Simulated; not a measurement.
# Alloy of ZnGa2O4 and ZnAl2O4 (2 of 4 Ga sites exchanged), 14 atoms with displaced atoms, part 3 of 3

PAW.

### Step 7. Variant: dispersion D3(BJ) with three-body term, starting moment 4 μB, smearing width 0.5 eV

File in.yaml:

```yaml
crystal:
  lattice:
    - [0.000000, 4.100229, 4.100229]
    - [4.100229, 0.000000, 4.100229]
    - [4.100229, 4.100229, 0.000000]
  atoms:
    - { symbol: Zn, position: [0.122597, 0.118317, 0.121448] }
    - { symbol: Zn, position: [0.886580, 0.881473, 0.858319] }
    - { symbol: Al, position: [0.486612, 0.510067, 0.491605] }
    - { symbol: Al, position: [0.492211, 0.509289, 0.007683] }
    - { symbol: Ga, position: [0.486554, 0.001577, 0.514079] }
    - { symbol: Ga, position: [0.991580, 0.514336, 0.503055] }
    - { symbol: O, position: [0.262489, 0.249899, 0.263663] }
    - { symbol: O, position: [0.261200, 0.263734, 0.711159] }
    - { symbol: O, position: [0.258301, 0.709747, 0.263245] }
    - { symbol: O, position: [0.722430, 0.258348, 0.259758] }
    - { symbol: O, position: [0.730032, 0.724154, 0.299420] }
    - { symbol: O, position: [0.737670, 0.734607, 0.730594] }
    - { symbol: O, position: [0.738334, 0.282571, 0.740327] }
    - { symbol: O, position: [0.301705, 0.744180, 0.721262] }
kpoints:
  mp_grid: { grid: [2, 2, 2], shift: [0.5, 0.5, 0.5] }
hamiltonian:
  xc: pbesol
  dispersion: d3bjatm
magnetization:
  spin_polarized: true
  initial_magnetization: 4
scf:
  occupations: { method: fermi_dirac, width: 0.5 }
  max_iter: 70
output:
  forces: true
  eigenvalues: true
  stress: true
```

Run with:

```console
> dft run in.yaml --threads 8 --pin off --max-ram 13300MiB --runs-dir r --events-out ev --progress --plain
```

The log of the run:

```text
band count auto-derived: 76 (N_el = 104.0; filled up to band 52; 68 by the electrons, moments and atoms)
Pseudopotentials: kind: paw
Functional definition: PBEsol
  exchange = pbesol_x
  correlation = pbesol_c
Crystal: 14 atoms, lattice volume = 137.865 Å³
Basis set: ecut = 420 eV, 2733 PW (Γ), exchange–correlation on 80×80×80 points (8 copies of the dense FFT grid, shifted against one another)
Bands: 76, of which v1, the nominal top of the filled ones, is band 52 counted from 1 (51 counted from 0)
Symmetry: 1 space group operations
Space group: P1 (ITA 1), of the structure as read, at distance tolerance 5.2e-5 Å
Magnetic group: BNS 1.1 (UNI 1), of the structure as read, at distance tolerance 5.2e-5 Å
k-points: 4 of 8 (time reversal used)
Non-local potential: Zn, projectors of the file, l = 0: 2, l = 1: 2, l = 2: 3, l = 3: 1
Non-local potential: Al, projectors of the file, l = 0: 2, l = 1: 2, l = 2: 1
Non-local potential: Ga, projectors of the file, l = 0: 2, l = 1: 2, l = 2: 3, l = 3: 1
Non-local potential: O, projectors of the file, l = 0: 2, l = 1: 2, l = 2: 1
PAW form: soft (Blöchl's): semilocal exchange-correlation on the pseudo side does not see the compensation charge
PAW frozen core: Zn, regenerated for the run's functional, and the local potential with it (the file was generated under x = pbe(κ = 0.804, μ = 0.2195149727645171), c = pbe(β = 0.06672455060314922))
PAW frozen core: Al, regenerated for the run's functional, and the local potential with it (the file was generated under x = pbe(κ = 0.804, μ = 0.2195149727645171), c = pbe(β = 0.06672455060314922))
PAW frozen core: Ga, regenerated for the run's functional, and the local potential with it (the file was generated under x = pbe(κ = 0.804, μ = 0.2195149727645171), c = pbe(β = 0.06672455060314922))
PAW frozen core: O, regenerated for the run's functional, and the local potential with it (the file was generated under x = pbe(κ = 0.804, μ = 0.2195149727645171), c = pbe(β = 0.06672455060314922))
PAW one-centre angular grid: Zn, 590 points (default); XC on 64 Gauss nodes
PAW one-centre angular grid: Al, 110 points (default); XC on 64 Gauss nodes
PAW one-centre angular grid: Ga, 590 points (default); XC on 64 Gauss nodes
PAW one-centre angular grid: O, 110 points (default); XC on 64 Gauss nodes
Initial density: superposition of atomic densities (chi_scale 0.1, normalization cell, long waves kept (reshape's long-wave potential 0.17 eV rms))
Starting moments: Σ|m| = 4 μB on 14 of 14 sites
Initial wavefunctions: pseudopotential atomic-orbital guess
Functional: x = pbesol(κ = 0.804, μ = 0.12345679012345678), c = pbesol(β = 0.046)
SCF iter   1: F=—  HF=-19589.957493 eV  |F-HF|=—  |Δ(HF+E_count)|=         —  Δρ=7.23e-2 (↑3.37e-2 ↓7.23e-2)  dr2=9.55e0  dr2_m=7.83e-1  M=4.000 μB ∫|m|=4.006 μB  β_m=1.00  ethr=3.10e-3  ⟨swp⟩=6.0  Hψ=2378  notcnv=0
preconditioner: auto → Kerker (q_TF=auto, 2.603 Å⁻¹)  [metal: Δε(μ)=0.089 eV  Ē_g=19.407 eV  σ=0.500 eV  W_gap=0.04  n_scr=50 (ndim 8)  ℏωp=32.3 eV  f_vac=0.000  D(μ)=4.27/eV (n_scr^D=26)]
spin=Collinear: Kerker preconditioning applied to the charge; magnetization (m = ρ↑ − ρ↓) channel mixes plain (no charge-response kernel on spin).
SCF iter   2: F=—  HF=-19598.117519 eV  |F-HF|=—  |Δ(HF+E_count)|=         —  Δρ=5.28e-2 (↑4.03e-2 ↓5.28e-2)  dr2=5.47e0  dr2_m=1.01e0  M=0.019 μB ∫|m|=0.434 μB  β_m=0.30  ethr=3.10e-3  ⟨swp⟩=2.0  Hψ=1207  notcnv=0  defer=1
Mixer restart at iter 2: flushing history
[... from here the SCF cycle lines were not kept, up to the last twenty ...]
preconditioner: auto → Resta (q_TF=auto, 2.603 Å⁻¹)  ε∞=3.9  [insulator: Δε(μ)=4.088 eV  Ē_g=19.027 eV  σ=0.500 eV  W_gap=0.94  n_scr=50 (ndim 8)  ℏωp=32.3 eV  f_vac=0.000  D(μ)=0.08/eV (n_scr^D=0)  ε∞_Penn≈3.9]
spin=Collinear: Resta preconditioning applied to the charge; magnetization (m = ρ↑ − ρ↓) channel mixes plain (no charge-response kernel on spin).
SCF iter   3: F=—  HF=-19597.286095 eV  |F-HF|=—  |Δ(HF+E_count)|=   8.31e-1  Δρ=3.35e-2 (↑2.97e-2 ↓3.35e-2)  dr2=2.27e0  dr2_m=5.27e-1  M=0.016 μB ∫|m|=0.338 μB  β_m=0.30  ethr=3.10e-3  ⟨swp⟩=1.5  Hψ=662  notcnv=0
SCF iter   4: F=—  HF=-19596.627772 eV  |F-HF|=—  |Δ(HF+E_count)|=   6.58e-1  Δρ=2.02e-2 (↑2.02e-2 ↓1.33e-2)  dr2=2.21e-1  dr2_m=2.78e-1  M=0.015 μB ∫|m|=0.263 μB  β_m=0.30  ethr=2.18e-3  ⟨swp⟩=3.0  Hψ=1078  notcnv=0
SCF iter   5: F=—  HF=-19596.661837 eV  |F-HF|=—  |Δ(HF+E_count)|=   3.41e-2  Δρ=1.13e-2 (↑1.07e-2 ↓1.13e-2)  dr2=1.66e-2  dr2_m=1.46e-1  M=0.011 μB ∫|m|=0.205 μB  β_m=0.30  ethr=2.12e-4  ⟨swp⟩=2.0  Hψ=1033  notcnv=0
SCF iter   6: F=—  HF=-19596.708624 eV  |F-HF|=—  |Δ(HF+E_count)|=   4.68e-2  Δρ=8.38e-3 (↑7.93e-3 ↓8.38e-3)  dr2=1.15e-2  dr2_m=7.82e-2  M=0.008 μB ∫|m|=0.160 μB  β_m=0.30  ethr=1.59e-5  ⟨swp⟩=3.0  Hψ=1053  notcnv=0
SCF iter   7: F=—  HF=-19596.734515 eV  |F-HF|=—  |Δ(HF+E_count)|=   2.59e-2  Δρ=5.89e-3 (↑5.71e-3 ↓5.89e-3)  dr2=1.23e-3  dr2_m=4.22e-2  M=0.006 μB ∫|m|=0.124 μB  β_m=0.30  ethr=1.10e-5  ⟨swp⟩=2.2  Hψ=1033  notcnv=0
SCF iter   8: F=—  HF=-19596.745572 eV  |F-HF|=—  |Δ(HF+E_count)|=   1.11e-2  Δρ=4.28e-3 (↑4.25e-3 ↓4.28e-3)  dr2=1.16e-4  dr2_m=2.29e-2  M=0.004 μB ∫|m|=0.097 μB  β_m=0.30  ethr=1.19e-6  ⟨swp⟩=2.0  Hψ=1008  notcnv=0
Mixer restart at iter 8: flushing history
spin-set hold released at iteration 8 (site moments contracting): the magnetisation degrees of freedom join the quasi-Newton model from the next iteration; the mixer history was flushed
SCF iter   9: F=—  HF=-19596.751498 eV  |F-HF|=—  |Δ(HF+E_count)|=   5.93e-3  Δρ=3.16e-3 (↑3.15e-3 ↓3.16e-3)  dr2=6.25e-5  dr2_m=1.26e-2  M=0.003 μB ∫|m|=0.075 μB  β_m=0.65  ethr=1.11e-7  ⟨swp⟩=2.0  Hψ=1074  notcnv=0
SCF iter  10: F=—  HF=-19596.758333 eV  |F-HF|=—  |Δ(HF+E_count)|=   6.83e-3  Δρ=2.18e-4 (↑2.18e-4 ↓1.83e-4)  dr2=1.77e-5  dr2_m=4.51e-5  M=0.000 μB ∫|m|=0.010 μB  β_m=0.82  ethr=6.01e-8  ⟨swp⟩=3.0  Hψ=1327  notcnv=0
SCF iter  11: F=—  HF=-19596.758383 eV  |F-HF|=—  |Δ(HF+E_count)|=   5.04e-5  Δρ=9.18e-5 (↑7.77e-5 ↓9.18e-5)  dr2=1.48e-5  dr2_m=2.91e-6  M=0.000 μB ∫|m|=0.003 μB  β_m=0.75  ethr=1.70e-8  ⟨swp⟩=2.0  Hψ=1016  notcnv=0
SCF iter  12: F=—  HF=-19596.758379 eV  |F-HF|=—  |Δ(HF+E_count)|=   4.19e-6  Δρ=4.16e-5 (↑4.16e-5 ↓3.27e-5)  dr2=3.22e-6  dr2_m=5.78e-7  M=-0.000 μB ∫|m|=0.001 μB  β_m=0.64  ethr=1.43e-8  ⟨swp⟩=2.0  Hψ=913  notcnv=0
SCF iter  13: F=—  HF=-19596.758377 eV  |F-HF|=—  |Δ(HF+E_count)|=   1.48e-6  Δρ=1.63e-5 (↑1.63e-5 ↓1.40e-5)  dr2=5.02e-7  dr2_m=1.30e-7  M=-0.000 μB ∫|m|=0.001 μB  β_m=0.73  ethr=3.10e-9  ⟨swp⟩=2.0  Hψ=872  notcnv=0
SCF iter  14: F=—  HF=-19596.758377 eV  |F-HF|=—  |Δ(HF+E_count)|=   6.72e-8  Δρ=4.84e-6 (↑4.03e-6 ↓4.84e-6)  dr2=3.10e-8  dr2_m=1.65e-8  M=-0.000 μB ∫|m|=0.000 μB  β_m=0.76  ethr=9.62e-11  ⟨swp⟩=2.9  Hψ=2191  notcnv=0
SCF iter  15: F=—  HF=-19596.758377 eV  |F-HF|=—  |Δ(HF+E_count)|=   4.42e-9  Δρ=1.57e-6 (↑1.57e-6 ↓8.05e-7)  dr2=4.21e-9  dr2_m=5.16e-10  M=-0.000 μB ∫|m|=0.000 μB  β_m=0.69  ethr=2.98e-11  ⟨swp⟩=3.0  Hψ=1393  notcnv=0
SCF iter  16: F=-19596.758377 eV  HF=-19596.758377 eV  |F-HF|=2.18e-10  |Δ(HF+E_count)|=  1.64e-10  Δρ=4.14e-7 (↑2.38e-7 ↓4.14e-7)  dr2=3.41e-10  dr2_m=4.80e-11  M=-0.000 μB ∫|m|=0.000 μB  ethr=4.05e-12  ⟨swp⟩=3.0  Hψ=1252  notcnv=0
SCF 1 converged in 16 iterations: F = -19596.758377 eV  dr2 = 3.41e-10
WARN: the starting moments were not kept: the SCF closed with an absolute magnetisation of 8.9e-6 μB, where they sum to 4 μB in size (14 sites). That is at most 0.1 of that sum. Measured as dr2_m measures the in/out step, that magnetisation stands 8.0e-12 eV from none, at or under the dr2_threshold of 1.0e-7 eV: it is no larger than a step whose dr2_m would equal this threshold. The system may hol [...]
SCF converged after 16 iterations
Magnetization: -0.0000 μB (52.0000 up, 52.0000 down)
Absolute magnetization: 0.0000 μB (∫|ρ↑−ρ↓|, with the PAW one-centre terms)
Spin contamination: 0.0000 ħ² per cell (⟨S²⟩ above its minimum at these occupations)
Per-site moments (μB) at R_I (Å): [(2.420527790937528e-7, 0.781894366614938), (3.0286460398175345e-7, 0.7841818123771827), (-9.257168187296098e-9, 0.7754232029309689), (-3.7708705048273796e-8, 0.774225902841604), (8.047122577673697e-9, 0.7537435900157732), (-2.2582030896170404e-9, 0.7608433836997215), (7.285899679703794e-7, 0.8035666473417525), (-6.51004025259809e-8, 0.7806841916820146), (-1.24028 [...]
Free energy (F): -19596.758377 eV
Harris-Foulkes:  -19596.758377 eV  (|F-HF|=2.18e-10)
Internal energy: -19596.593208 eV  (E = F + TS)
E sigma→0 (E₀):  -19596.675793 eV
Entropy (-TS):   -0.165169 eV (-11.798 meV/atom)
Fermi energy:    10.658442 eV
--- Per-component energies (eV) ---
  E_band       = 91.048772
  E_kinetic    = 1963.124896
  E_local      = -9954.711849  (includes V_loc(G=0)·N_el)
  E_nonlocal   = 2517.168028
  E_hartree    = 4277.412849
  E_xc         = -1072.380561
  E_vxc        = -1032.065686  (∫ρ·V_xc dr)
  E_paw        = -9639.443438  (= ΣΔE_a)
  E_vpaw       = -1957.310704  (= ΣTr[D̂ρ^β])
  E_aug_tail   = 0.019141  (compensation charges beyond the density's cutoff)
  E_ewald      = -7689.060364
  E_disp       = -2.363157  (pairwise vdW)
  E_core_change = 3.641247  (= ΣΔE_core)
  E_smearing   = -0.165169  (= −TS)
  E_closure    = 0.000000  (closes the sum)
  Σ components = -19596.758377   (vs F -19596.758377, Δ=0.00e0)
--- Forces (eV/Å), atoms counted from 1 ---
  atom   1  Zn     0.56738422     0.14785927     0.63307769
  atom   2  Zn     0.51323735     0.24507835    -0.67365941
  atom   3  Al    -0.34986204     2.11716992     0.63208306
  atom   4  Al    -2.12142207     0.27048644    -0.68353317
  atom   5  Ga    -1.15254709    -0.87846484     1.84567509
  atom   6  Ga    -1.91869303    -0.31105310    -1.67074980
  atom   7  O      0.37400186    -0.51898912     1.32354999
  atom   8  O      0.93752972     0.33333150     0.79628495
  atom   9  O     -0.54387794     0.28957177     0.94116231
  atom  10  O      1.23985243    -1.38274639    -0.33613211
  atom  11  O     -1.01512496    -1.37299589     0.81850172
  atom  12  O      2.21869123     1.29337477    -0.18413777
  atom  13  O      0.91324023    -0.64392831    -0.41082960
  atom  14  O      0.33758960     0.41130484    -3.03129415
  max |Σ_I F_I| component: 1.20e-6 eV/Å
--- Stress (GPa, compression-positive) ---
        2.239541      -2.461000      -0.571208
       -2.461001       0.828157      -0.412539
       -0.571206      -0.412540       2.775342
  P = ⅓ Tr σ = 1.9477 GPa (19.477 kbar)
--- Band table (eV; the first three rows and the last of 8) ---
  k-point 0 ↑: bands = ["-11.1119", "-10.1091", "-9.6083", "-9.5369", "-8.9746", "-8.7805", "-8.5952", "-8.3393", "-4.4607", "-4.4406", "-4.3947", "-4.3251", "-4.2504", "-4.2150", "-4.1754", "-4.0406", "-3.9221", "-3.5839", "1.1922", "1.5016", "1.7799", "1.9895", "2.1679", "2.4690", "2.8205", "3.2410", "3.3916", "3.4951", "3.5948", "3.7099", "3.8238", "3.8650", "3.8812", "4.4637", "4.5714", "4.9273", "5.0813", "5.1233", "5.7351", "5.7770", "5.8674", "6.3912", "6.7139", "6.8619", "6.9489", "7.1420", "7.2538", "7.3320", "7.4803", "7.5873", "8.0195", "8.0449", "12.1515", "14.4413", "15.0611", "15.2611", "15.6606", "16.0849", "16.3736", "16.5342", "17.5064", "18.4697", "18.6953", "19.1091", "19.3118", "19.6282", "20.4817", "20.9933", "21.1701", "21.3186", "22.0306", "22.1085", "22.3136", "22.6186", "22.7495", "23.0100"]
  k-point 1 ↑: bands = ["-10.8015", "-10.3767", "-9.6323", "-9.5611", "-9.0520", "-8.8432", "-8.5786", "-8.3334", "-4.4636", "-4.4387", "-4.3942", "-4.3089", "-4.2743", "-4.2251", "-4.1811", "-4.0423", "-3.9735", "-3.5809", "1.5870", "1.8044", "2.0241", "2.3355", "2.5599", "2.9631", "3.1104", "3.2064", "3.2764", "3.5512", "3.6036", "3.7303", "3.8903", "3.9283", "4.0457", "4.2433", "4.4891", "4.6370", "4.9620", "5.1475", "5.3284", "5.4821", "5.7891", "6.0401", "6.2084", "6.2713", "6.4727", "6.8205", "6.9343", "7.0912", "7.3102", "7.5053", "7.5916", "7.9384", "13.7879", "14.6905", "15.1562", "16.3753", "16.6993", "16.7982", "17.0485", "17.7179", "18.0163", "18.5474", "18.7903", "19.0669", "19.4403", "19.6920", "19.9240", "20.3542", "20.5848", "21.0040", "21.2431", "21.4423", "22.0399", "22.2894", "23.0634", "23.2450"]
  k-point 2 ↑: bands = ["-10.7883", "-10.3305", "-9.7214", "-9.5398", "-9.0392", "-8.8397", "-8.6064", "-8.3511", "-4.3283", "-4.3081", "-4.2966", "-4.2663", "-4.2471", "-4.2355", "-4.1320", "-4.0891", "-4.0036", "-3.9804", "1.6193", "1.8781", "2.0028", "2.3022", "2.4059", "2.9690", "3.1455", "3.2923", "3.4235", "3.5112", "3.6368", "3.7406", "3.7773", "3.9549", "4.1098", "4.3106", "4.5622", "4.7357", "4.8524", "5.0468", "5.3179", "5.4077", "5.6810", "6.0404", "6.1329", "6.3610", "6.5617", "6.7847", "6.9046", "7.1177", "7.2595", "7.4423", "7.6993", "7.9317", "13.7714", "14.6859", "15.1513", "16.2858", "16.4598", "16.8134", "17.1303", "17.7298", "18.1224", "18.8114", "18.9999", "19.1028", "19.4367", "19.7412", "20.0620", "20.3107", "20.5360", "20.9099", "21.0998", "21.5022", "21.8131", "22.1965", "22.6826", "23.1975"]
  k-point 3 ↓: bands = ["-10.7702", "-10.3864", "-9.6420", "-9.5460", "-9.0645", "-8.8610", "-8.5921", "-8.3551", "-4.3284", "-4.3071", "-4.2991", "-4.2681", "-4.2463", "-4.2348", "-4.1529", "-4.0735", "-4.0331", "-3.9441", "1.7049", "1.7877", "2.1285", "2.3034", "2.3705", "2.9660", "2.9949", "3.3159", "3.3592", "3.5519", "3.6372", "3.7509", "3.8503", "3.9667", "4.0898", "4.2165", "4.5132", "4.7254", "4.8481", "5.0878", "5.2749", "5.4821", "5.7252", "6.1048", "6.2721", "6.3892", "6.5954", "6.7546", "6.8317", "7.0086", "7.2615", "7.4671", "7.5957", "7.9822", "13.7842", "14.6651", "15.2416", "16.1963", "16.4914", "16.7975", "17.1589", "17.7045", "18.0209", "18.8298", "19.0052", "19.1832", "19.4663", "19.6850", "20.0324", "20.3064", "20.5156", "21.0279", "21.1575", "21.3614", "21.7277", "22.3680", "22.7353", "23.1984"]
```

Run time: 1.6 s. Hardware: 8 threads of Intel Xeon 6975P-C, shared host; peak memory 0.75 GiB.

The moments did not stay on the atoms that were seeded.

Change from the base: forces by 0.009 eV/Å rms; pressure -2.28 GPa; frontier spacing 4.11 eV (base 4.10). Total energies of different functionals, charges or dispersion terms don't compare. 

### Step 8. Variant: accuracy low

Edit in.yaml of step 7 so:

```diff
@@ -1 +1,2 @@
+accuracy: low
 crystal:
@@ -24,9 +25,5 @@
   xc: pbesol
-  dispersion: d3bjatm
-magnetization:
-  spin_polarized: true
-  initial_magnetization: 4
 scf:
-  occupations: { method: fermi_dirac, width: 0.5 }
-  max_iter: 70
+  occupations: { method: fermi_dirac, width: 0.01 }
+  max_iter: 90
 output:
```

Run with:

```console
> dft run in.yaml --threads 8 --pin off --max-ram 13300MiB --runs-dir r --events-out ev --progress --plain
```

The log of the run, shortened:

```text
Pseudopotentials: kind: paw
Functional definition: PBEsol
[...]
Crystal: 14 atoms, lattice volume = 137.865 Å³
Basis set: ecut = 420 eV, 2733 PW (Γ), exchange–correlation on 80×80×80 points (8 copies of the dense FFT grid, shifted against one another)
Bands: 66, of which v1, the nominal top of the filled ones, is band 52 counted from 1 (51 counted from 0)
Symmetry: 1 space group operations
[...]
  atom   5  Ga    -1.16704731    -0.89228523     1.85198569
  atom   6  Ga    -1.93238759    -0.32341384    -1.69429168
  atom   7  O      0.38144487    -0.51720950     1.32693396
  atom   8  O      0.94100495     0.33470880     0.79308543
[...]
--- Stress (GPa, compression-positive) ---
        4.515343      -2.469744      -0.584861
       -2.469744       3.105844      -0.427387
       -0.584858      -0.427387       5.048816
  P = ⅓ Tr σ = 4.2233 GPa (42.233 kbar)
--- Band table (eV) ---
[...]
```

Run time: 0.6 s. Hardware: 8 threads of Intel Xeon 6975P-C, shared host; peak memory 0.55 GiB.

Energy and forces are those of the base run within numerical noise: this change altered nothing in this cell.

### Step 9. Outcome

What follows sums up all 3 parts.

| settings | status | cycles | time | energy from base (meV/atom) | forces from base (eV/Å rms) | filled to empty level on the mesh (eV) |
| --- | --- | --- | --- | --- | --- | --- |
| base | converged | 8 | 0.7 s (8 CPU threads) | 0 | 0 | 4.10 |
| 4 extra bands | converged | 9 | 0.7 s (8 CPU threads) | 0.0 | 0.000 | 4.10 |
| cutoff 480 eV | converged | 8 | 0.6 s (8 CPU threads) | -4.1 | 0.001 | 4.10 |
| starting moment 1 μB | converged | 15 | 1.7 s (8 CPU threads) | 0.0 | 0.000 | 4.10 |
| dispersion D3(BJ) | converged | 8 | 0.6 s (8 CPU threads) | - | 0.001 | 4.10 |
| dispersion D3(BJ) with three-body term, starting moment 4 μB, smearing width 0.5 eV | converged, settings too loose | 16 | 1.6 s (8 CPU threads) | - | 0.009 | 4.11 |
| accuracy low | converged | 8 | 0.6 s (8 CPU threads) | 0.0 | 0.000 | 4.10 |

**What this shows.** Among these variants the forces move most with dispersion D3(BJ) with three-body term, starting moment 4 μB, smearing width 0.5 eV (0.009 eV/Å rms). The base mesh is coarse for so small a cell, so pressure, spacing and their changes aren't converged values of the solid.
